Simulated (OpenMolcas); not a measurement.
# C4H2O3 (maleic anhydride): CCSD(T)/3-21G

Aim: the energy change on altering one bond length of C4H2O3 (maleic anhydride) at CCSD(T)/3-21G, from 2 runs. 

The results are computed with OpenMolcas 26.06.

2 further runs of the same task are left out: 2 that didn't finish.

### Step 1. Starting point

C4H2O3 has 9 atoms, charge 0, and is taken as a singlet. SMILES: `O=C1C=CC(=O)O1`. Geometry: relaxed at GFN2-xTB.

Bond lengths: O1–C2 1.189 Å, C2–C3 1.491 Å, C3–C4 1.329 Å, C4–C5 1.491 Å, C5–O6 1.189 Å, C2–O7 1.372 Å, C5–O7 1.372 Å, C3–H8 1.073 Å, C4–H9 1.073 Å. Some angles: O1–C2–C3 129.5°, O1–C2–O7 123.4°, C3–C2–O7 107.1°, C2–C3–C4 107.9°, C3–C4–C5 107.9°, C4–C5–O6 129.5°, C4–C5–O7 107.1°, O6–C5–O7 123.4°, C2–O7–C5 110.0°, C2–C3–H8 121.9°.

### Step 2. A single-point energy at CCSD(T)/3-21G

job.input reads:

```
&GATEWAY
BasLib = $CurrDir
Coord
9
bohr
O      2.93812728    -1.74907381    -3.17899177
C      1.53475997    -0.77053583    -1.72297669
C      0.22975290    -1.86727618     0.52160220
C     -1.15241168    -0.05340366     1.57493555
C     -0.80281235     2.29603614     0.05773113
O     -1.69546228     4.33578762     0.35468270
O      0.82495994     1.71861142    -1.87680040
H      0.47277168    -3.80762807     1.05900252
H     -2.34964767    -0.10249874     3.21083366
Basis = 3-21G
Group = NoSym
&SEWARD
&SCF
PrOrbitals = 0
&RASSCF
FileOrb = $Project.ScfOrb
Spin = 1
Nactel = 0 0 0
Inactive = 25
Ras2 = 0
OutOrbitals = Canonical
OrbListing = Nothing
&MOTRA
JobIph
Frozen = 7
&CCSDT
CCT
Triples = 2
Iterations = 50
Extrapolation = 5 4
```

The basis set 3-21G is read from a file made from the Basis Set Exchange's data (not shown).

Command:

```console
$ export MOLCAS_MEM=1860
$ pymolcas job.input > job.log
```

Output:

```text
--- Start Module: gateway ---
[...]
--- Stop Module: gateway /rc=_RC_ALL_IS_WELL_ ---
[...]
      Basis functions           67
[...]
       Convergence after  12 Iterations
[...]
::    Total SCF energy                               -375.1024420778
[...]
      Total spin, S                                     0.0000000000
[...]
      Number of active orbitals                  0
[...]
      Spin quantum number                      0.0
[...]
      Active orbitals                            0
[...]
      Number of CSFs                             1
[...]
      Number of root(s) required                 1
[...]
      Convergence after  4 iterations
[...]
      Natural orbitals and occupation numbers for root  1
      ************************************************************************************************************************
      *                                                    Final results                                                     *
      ************************************************************************************************************************
[...]
::    RASSCF root number  1 Total energy:   -375.10244208
[...]
      Total electronic charge=   50.000000
      Total            charge=   -0.000000
[...]
      Dipole Moment (debye):
      Origin of the operator (angstrom)=    0.1560    0.3250   -0.3548
                   X= -1.5141E+00               Y= -3.1501E+00               Z=  3.4422E+00           Total=  4.9056E+00
      Quadrupole Moment (debye*angstrom):
[...]
--- Start Module: motra ---
[...]
      *** WARNING: Default frozen orbitals is overwritten by user input.
      *** Default values:   7
[...]
--- Stop Module: motra /rc=_RC_ALL_IS_WELL_ ---
--- Start Module: ccsdt ---
[...]
      Convergence after                    16  Iterations
      Total energy (diff) :    -375.82082539       0.00000001
[...]
 METHOD                       : CCSD+T(CCSD)+<T3(1)WT1> = CCSD(T)
[...]
       CCSD     =      -375.8208253882240
[...]
--- Stop Module: ccsdt /rc=_RC_ALL_IS_WELL_ ---
[...]
```

Wall time 33 s (1 thread of Arm Neoverse V2, shared host); peak memory 0.41 GiB.

### Step 3. The distorted shape, same level

job.inp reads:

```
&GATEWAY
BasLib=$CurrDir
Coord
9
bohr
O      2.81661033    -0.77883361    -3.44770894
C      1.41324302     0.19970437    -1.99169386
C      0.10823595    -0.89703598     0.25288504
C     -1.27392863     0.91683653     1.30621838
C     -0.92432930     3.26627633    -0.21098603
O     -1.81697923     5.30602781     0.08596553
O      0.70344299     2.68885162    -2.14551756
H      0.47277168    -3.80762807     1.05900252
H     -2.47116462     0.86774145     2.94211649
Basis=3-21G
Group=NoSym
&SEWARD
&SCF
PrOrbitals=0
&RASSCF
FileOrb=$Project.ScfOrb
Spin=1
Nactel=0 0 0
Inactive=25
Ras2=0
OutOrbitals=Canonical
OrbListing=Nothing
&MOTRA
JobIph
Frozen=7
&CCSDT
CCT
Triples=2
Iterations=50
Extrapolation=5 4
```

The basis set 3-21G is read from a file made from the Basis Set Exchange's data (not shown).

Command:

```console
$ export MOLCAS_MEM=1860
$ pymolcas job.inp > job.log
```

Output:

```text
--- Start Module: gateway ---
[...]
--- Stop Module: gateway /rc=_RC_ALL_IS_WELL_ ---
[...]
      Basis functions           67
[...]
       Convergence after  13 Iterations
[...]
::    Total SCF energy                               -375.0092735835
[...]
      Total spin, S                                     0.0000000000
[...]
      Number of active orbitals                  0
[...]
      Spin quantum number                      0.0
[...]
      Active orbitals                            0
[...]
      Number of CSFs                             1
[...]
      Number of root(s) required                 1
[...]
      Convergence after  4 iterations
[...]
      Natural orbitals and occupation numbers for root  1
      ************************************************************************************************************************
      *                                                    Final results                                                     *
      ************************************************************************************************************************
[...]
::    RASSCF root number  1 Total energy:   -375.00927358
[...]
      Total electronic charge=   50.000000
      Total            charge=   -0.000000
[...]
      Dipole Moment (debye):
      Origin of the operator (angstrom)=    0.0924    0.8331   -0.4956
                   X= -1.4518E+00               Y= -3.2852E+00               Z=  3.4186E+00           Total=  4.9586E+00
      Quadrupole Moment (debye*angstrom):
[...]
--- Start Module: motra ---
[...]
      *** WARNING: Default frozen orbitals is overwritten by user input.
      *** Default values:   7
[...]
--- Stop Module: motra /rc=_RC_ALL_IS_WELL_ ---
--- Start Module: ccsdt ---
[...]
      Convergence after                    17  Iterations
      Total energy (diff) :    -375.74656364       0.00000009
[...]
 METHOD                       : CCSD+T(CCSD)+<T3(1)WT1> = CCSD(T)
[...]
       CCSD     =      -375.7465636376949
[...]
--- Stop Module: ccsdt /rc=_RC_ALL_IS_WELL_ ---
[...]
```

It took 34 s on 1 thread of Arm Neoverse V2, shared host; peak memory 0.41 GiB.

### Step 4. What came out

Level: CCSD(T)/3-21G, 7 core orbitals frozen.

| quantity | value |
| --- | --- |
| first shape: total energy | -375.84919 Eh |
| first shape: dipole moment (mean-field density) | 4.91 D |
| first shape: HOMO energy (Hartree–Fock orbitals) | -12.07 eV |
| first shape: LUMO energy (Hartree–Fock orbitals) | 0.64 eV |
| first shape: HOMO–LUMO gap (Hartree–Fock orbitals) | 12.71 eV |
| first shape: correlation energy (7 core orbitals frozen) | -746.7 mEh |
| first shape: (T) correction | -28.36 mEh |
| distorted shape: total energy | -375.77681 Eh |
| distorted shape: dipole moment (mean-field density) | 4.96 D |
| distorted shape: HOMO energy (Hartree–Fock orbitals) | -12.05 eV |
| distorted shape: LUMO energy (Hartree–Fock orbitals) | 0.68 eV |
| distorted shape: HOMO–LUMO gap (Hartree–Fock orbitals) | 12.73 eV |
| distorted shape: correlation energy (7 core orbitals frozen) | -767.5 mEh |
| distorted shape: (T) correction | -30.25 mEh |
| energy change with the C3–H8 bond stretched from 1.073 to 1.610 Å | 1.969 eV |

What this shows: With the C3–H8 bond stretched from 1.073 to 1.610 Å the energy rises by 1.97 eV (45 kcal/mol). The first shape isn't relaxed at this level, so the change isn't measured from a minimum. Mulliken charges (first shape) of the mean-field density run from -0.71 on O7 to +0.89 on C2; they depend strongly on the basis. The triples (first shape) make up 3.8 % of the correlation energy. The triples (distorted shape) make up 3.9 % of the correlation energy.
